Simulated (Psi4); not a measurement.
# BP86/def2-SVPD (density fitting, core potential) run of CsCl (SMILES [Cl][Cs]), part 2 of 2

Psi4 1.11.

## 3. The distorted shape, same level

calc.py

```python
import psi4

psi4.set_memory(1600000000)
psi4.set_num_threads(1)
psi4.core.set_output_file('run.log', False)

m = psi4.geometry("""
0 1
Cl     0.00000000     0.00000000    -2.19685953
Cs     0.00000000     0.00000000     5.49205812
units au
""")

psi4.set_options({
    'basis': 'def2-SVPD',
    'reference': 'rks',
    'scf_type': 'mem_df',
})

energy_value, wavefunction = psi4.energy("BP86", molecule=m, return_wfn=True)
psi4.oeprop(wavefunction, "MAYER_INDICES", "MULTIPOLE(3)", "NO_OCCUPATIONS", title="BP86")
print(f'BP86 energy: {energy_value:.10f} Eh')
```

The run is started by

```sh
python calc.py
```

run.log:

```text
=> Loading Basis Set <=

    Name: DEF2-SVPD
    Role: ORBITAL
    Keyword: BASIS

    !!!  WARNING: ECP capability is in beta. Please check occupations closely.  !!!

         ---------------------------------------------------------
                                   SCF
                              RKS Reference
                        1 Threads,   1525 MiB Core
         ---------------------------------------------------------

  ==> Geometry <==

    Molecular point group: c2v
    Full point group: C_inf_v

    Geometry (in Bohr), charge = 0, multiplicity = 1:

       Center              X                  Y                   Z               Mass
    ------------   -----------------  -----------------  -----------------  -----------------
         CL           0.000000000000     0.000000000000    -6.087287018328    34.968852682000
         CS           0.000000000000     0.000000000000     1.601630631672   132.905451961000

  Running in c2v symmetry.

  Rotational constants: A = ************  B =      0.03678  C =      0.03678 [cm^-1]
  Rotational constants: A = ************  B =   1102.66747  C =   1102.66747 [MHz]
  Nuclear repulsion =   19.898769497160636

  Charge       = 0
  Multiplicity = 1
  Electrons    = 26
  Nalpha       = 13
  Nbeta        = 13

  ==> Algorithm <==

  SCF Algorithm Type is MEM_DF.
  DIIS enabled.
  MOM disabled.
  Fractional occupation disabled.
  Guess Type is SAD.
  Energy threshold   = 1.00e-06
  Density threshold  = 1.00e-06
  Integral threshold = 1.00e-12

  ==> Primary Basis <==

  Basis Set: DEF2-SVPD
    Blend: DEF2-SVPD
    Number of shells: 22
    Number of basis functions: 54
    Number of Cartesian functions: 58
    Spherical Harmonics?: true
    Max angular momentum: 2

  Core potential: DEF2-SVPD
    Number of shells: 4
    Number of ECP primitives: 10
    Number of ECP core electrons: 46
    Max angular momentum: 3

  ==> DFT Potential <==

   => LibXC <=

    Version 7.1.2

   => Composite Functional: BP86 <=

    BP86 GGA Exchange-Correlation Functional

    Deriv               =              1
    GGA                 =           TRUE
    Meta                =          FALSE

    Exchange Hybrid     =          FALSE
    MP2 Hybrid          =          FALSE

   => Exchange Functionals <=

    1.0000     XC_GGA_X_B88

   => Correlation Functionals <=

    1.0000     XC_GGA_C_P86

   => LibXC Density Thresholds  <==

    XC_GGA_C_P86:  1.00E-15
    XC_GGA_X_B88:  1.00E-15

   => Molecular Quadrature <=

    Radial Scheme          =       TREUTLER
    Pruning Scheme         =           NONE
    Nuclear Scheme         =       TREUTLER

    Blocking Scheme        =         OCTREE
    BS radius alpha        =              1
    Pruning alpha          =              1
    Radial Points          =             75
    Spherical Points       =            302
    Total Points           =          44954
    Total Blocks           =            498
    Max Points             =            256
    Max Functions          =             54
    Weights Tolerance      =       1.00E-15

   => Loading Basis Set <=

    Name: (DEF2-SVPD AUX)
    Role: JKFIT
    Keyword: DF_BASIS_SCF

  ==> Integral Setup <==

  DFHelper Memory: AOs need 0.007 GiB; user supplied 1.061 GiB.
  SCF_SUBTYPE=INCORE selected. In-core MEM_DF algorithm will be used.
  Using in-core AOs.

  ==> MemDFJK: Density-Fitted J/K Matrices <==

    J tasked:                   Yes
    K tasked:                    No
    wK tasked:                   No
    Memory [MiB]:              1086
    Algorithm:                 Core
    Schwarz Cutoff:           1E-12
    Mask sparsity (%):       0.6859
    Fitting Condition:        1E-10

   => Auxiliary Basis Set <=

  Basis Set: (DEF2-SVPD AUX)
    Blend: DEF2-UNIVERSAL-JKFIT
    Number of shells: 72
    Number of basis functions: 258
    Number of Cartesian functions: 326
    Spherical Harmonics?: true
    Max angular momentum: 5

  Cached 100.0% of DFT collocation blocks in 0.056 [GiB].

  Minimum eigenvalue in the overlap matrix is 1.7782883049E-02.
  Reciprocal condition number of the overlap matrix is 5.1018746279E-03.
    Using symmetric orthogonalization.

  ==> Pre-Iterations <==

  SCF Guess: Superposition of Atomic Densities via on-the-fly atomic UHF (no occupation information).

   -------------------------
    Irrep   Nso     Nmo
   -------------------------
     A1        26      26
     A2         4       4
     B1        12      12
     B2        12      12
   -------------------------
    Total      54      54
   -------------------------

  ==> Iterations <==

                           Total Energy        Delta E     RMS |[F,P]|

   @DF-RKS iter SAD:  -479.77024318645397   -4.79770e+02   0.00000e+00
   @DF-RKS iter   1:  -480.23688372240611   -4.66641e-01   1.34767e-02 ADIIS/DIIS
   @DF-RKS iter   2:  -473.06945890207106    7.16742e+00   3.71306e-02 ADIIS/DIIS
   @DF-RKS iter   3:  -480.33725296868374   -7.26779e+00   3.91838e-03 ADIIS/DIIS
   @DF-RKS iter   4:  -480.35779637310537   -2.05434e-02   9.36668e-04 ADIIS/DIIS
   @DF-RKS iter   5:  -480.35821071801223   -4.14345e-04   8.36991e-04 ADIIS/DIIS
   @DF-RKS iter   6:  -480.35877965293059   -5.68935e-04   8.40988e-05 DIIS
   @DF-RKS iter   7:  -480.35878466401573   -5.01109e-06   1.87187e-05 DIIS
   @DF-RKS iter   8:  -480.35878466008927    3.92646e-09   1.74481e-05 DIIS
   @DF-RKS iter   9:  -480.35878489026248   -2.30173e-07   2.70933e-06 DIIS
   @DF-RKS iter  10:  -480.35878489615322   -5.89074e-09   2.58666e-07 DIIS
  Energy and wave function converged.

  ==> Post-Iterations <==

   Electrons on quadrature grid:
      Ntotal   =   25.9999445521 ; deviation = -5.545e-05

    Orbital Energies [Eh]
    ---------------------

    Doubly Occupied:

       1A1  -100.540963     2A1    -9.020127     3A1    -6.844866
       1B2    -6.843284     1B1    -6.843284     4A1    -1.045678
       5A1    -0.556761     2B2    -0.551592     2B1    -0.551592
       6A1    -0.544096     7A1    -0.143828     3B1    -0.134877
       3B2    -0.134877

    Virtual:

       8A1    -0.080227     4B1    -0.023185     4B2    -0.023185
       9A1    -0.022415    10A1    -0.007328     1A2    -0.007319
       5B1     0.002096     5B2     0.002096    11A1     0.002332
       6B2     0.012895     6B1     0.012895    12A1     0.016749
      13A1     0.030931    14A1     0.107700    15A1     0.109805
       2A2     0.109833     7B1     0.114557     7B2     0.114557
      16A1     0.158855    17A1     0.166278     8B2     0.172950
       8B1     0.172950     9B2     0.218108     9B1     0.218108
      18A1     0.257986    19A1     0.296407     3A2     0.296439
      10B2     0.310677    10B1     0.310677    20A1     0.413104
      21A1     0.455978    22A1     0.889091    23A1     1.037951
       4A2     1.038155    11B2     1.042525    11B1     1.042525
      24A1     1.076577    12B2     1.105572    12B1     1.105572
      25A1     1.128811    26A1    19.882645

    Final Occupation by Irrep:
             A1    A2    B1    B2
    DOCC [     7,    0,    3,    3 ]
    NA   [     7,    0,    3,    3 ]
    NB   [     7,    0,    3,    3 ]

  @DF-RKS Final Energy:  -480.35878489615322

   => Energetics <=

    Nuclear Repulsion Energy =             19.8987694971606359
    One-Electron Energy =                -710.6321931133131784
    Two-Electron Energy =                 241.9092801309553238
    DFT Exchange-Correlation Energy =     -31.5346414109559881
    Empirical Dispersion Energy =           0.0000000000000000
    VV10 Nonlocal Energy =                  0.0000000000000000
    Total Energy =                       -480.3587848961532245

Computation Completed

Properties will be evaluated at   0.000000,   0.000000,   0.000000 [a0]

Properties computed using the SCF density matrix

 Multipole Moments:

 ------------------------------------------------------------------------------------
     Multipole            Electronic (a.u.)      Nuclear  (a.u.)        Total (a.u.)
 ------------------------------------------------------------------------------------

 L = 1.  Multiply by 2.5417464519 to convert [e a0] to [Debye]
 Dipole X            :          0.0000000            0.0000000            0.0000000
 Dipole Y            :          0.0000000            0.0000000            0.0000000
 Dipole Z            :         95.5947627          -89.0692036            6.5255591
 Magnitude           :                                                    6.5255591

 ------------------------------------------------------------------------------------

	total time  =          2 seconds =       0.03 minutes

Properties will be evaluated at   0.000000,   0.000000,   0.000000 [a0]

Properties computed using the BP86 density matrix

 Multipole Moments:

 ------------------------------------------------------------------------------------
     Multipole            Electronic (a.u.)      Nuclear  (a.u.)        Total (a.u.)
 ------------------------------------------------------------------------------------

 L = 1.  Multiply by 2.5417464519 to convert [e a0] to [Debye]
 Dipole X            :          0.0000000            0.0000000            0.0000000
 Dipole Y            :          0.0000000            0.0000000            0.0000000
 Dipole Z            :         95.5947627          -89.0692036            6.5255591
 Magnitude           :                                                    6.5255591

 L = 2.  Multiply by 1.3450342976 to convert [e a0^2] to [Debye ang]
 Quadrupole XX       :        -25.4742525            0.0000000          -25.4742525
 Quadrupole XY       :          0.0000000            0.0000000            0.0000000
 Quadrupole XZ       :          0.0000000            0.0000000            0.0000000
 Quadrupole YY       :        -25.4742525            0.0000000          -25.4742525
 Quadrupole YZ       :          0.0000000            0.0000000            0.0000000
 Quadrupole ZZ       :       -706.1427602          653.0230613          -53.1196989
 Traceless XX        :        226.8895026         -217.6743538            9.2151488
 Traceless YY        :        226.8895026         -217.6743538            9.2151488
 Traceless ZZ        :       -453.7790051          435.3487075          -18.4302976

 L = 3.  Multiply by 0.7117614979 to convert [e a0^3] to [Debye ang^2]
 Octupole XXX        :          0.0000000            0.0000000            0.0000000
 Octupole XXY        :          0.0000000            0.0000000            0.0000000
 Octupole XXZ        :         56.6093753            0.0000000           56.6093753
 Octupole XYY        :          0.0000000            0.0000000            0.0000000
 Octupole XYZ        :          0.0000000            0.0000000            0.0000000
 Octupole XZZ        :          0.0000000            0.0000000            0.0000000
 Octupole YYY        :          0.0000000            0.0000000            0.0000000
 Octupole YYZ        :         56.6093753            0.0000000           56.6093753
 Octupole YZZ        :          0.0000000            0.0000000            0.0000000
 Octupole ZZZ        :       4128.1257815        -3797.6248684          330.5009131

 ------------------------------------------------------------------------------------

  Mayer Bond Indices:

  Irrep: 1 Size: 2 x 2

                 1                   2

    1     0.00000000000000     0.18376582588341
    2     0.18376582588341     0.00000000000000

  Atomic Valences:

 #  #
 Irrep: 1
      1:    0.183765825883405
      2:    0.183765825883405

  Natural Orbital Occupations:

  Total Occupations:
  HONO-2 :    6 A1    2.000
  HONO-1 :    3 B1    2.000
  HONO-0 :    7 A1    2.000
  LUNO+0 :    8 A1    0.000
  LUNO+1 :    9 A1    0.000
  LUNO+2 :    4 B1    0.000
  LUNO+3 :    4 B2    0.000
```

The script printed:

```text
BP86 energy: -480.3587848962 Eh
```

It took 3.6 s on 1 thread of Intel Xeon Platinum 8259CL at 2.50GHz (Skylake/Cascade Lake), shared host; peak memory 0.25 GiB.

## 4. Summary of results

The summary covers parts 1 to 2.

Level: BP86/def2-SVPD (density fitting, core potential).

| quantity | value |
| --- | --- |
| first shape: total energy | -480.38859 Eh |
| first shape: dipole moment | 10.24 D |
| first shape: HOMO energy | -4.84 eV |
| first shape: LUMO energy | -1.46 eV |
| first shape: HOMO–LUMO gap | 3.38 eV |
| distorted shape: total energy | -480.35878 Eh |
| distorted shape: dipole moment | 16.59 D |
| distorted shape: HOMO energy | -3.67 eV |
| distorted shape: LUMO energy | -2.18 eV |
| distorted shape: HOMO–LUMO gap | 1.49 eV |
| energy change with the Cl1–Cs2 bond stretched from 2.906 to 4.069 Å | 0.811 eV |

What this shows: With the Cl1–Cs2 bond stretched from 2.906 to 4.069 Å the energy rises by 0.81 eV (18.7 kcal/mol). The first shape isn't relaxed at this level, so the change isn't measured from a minimum.
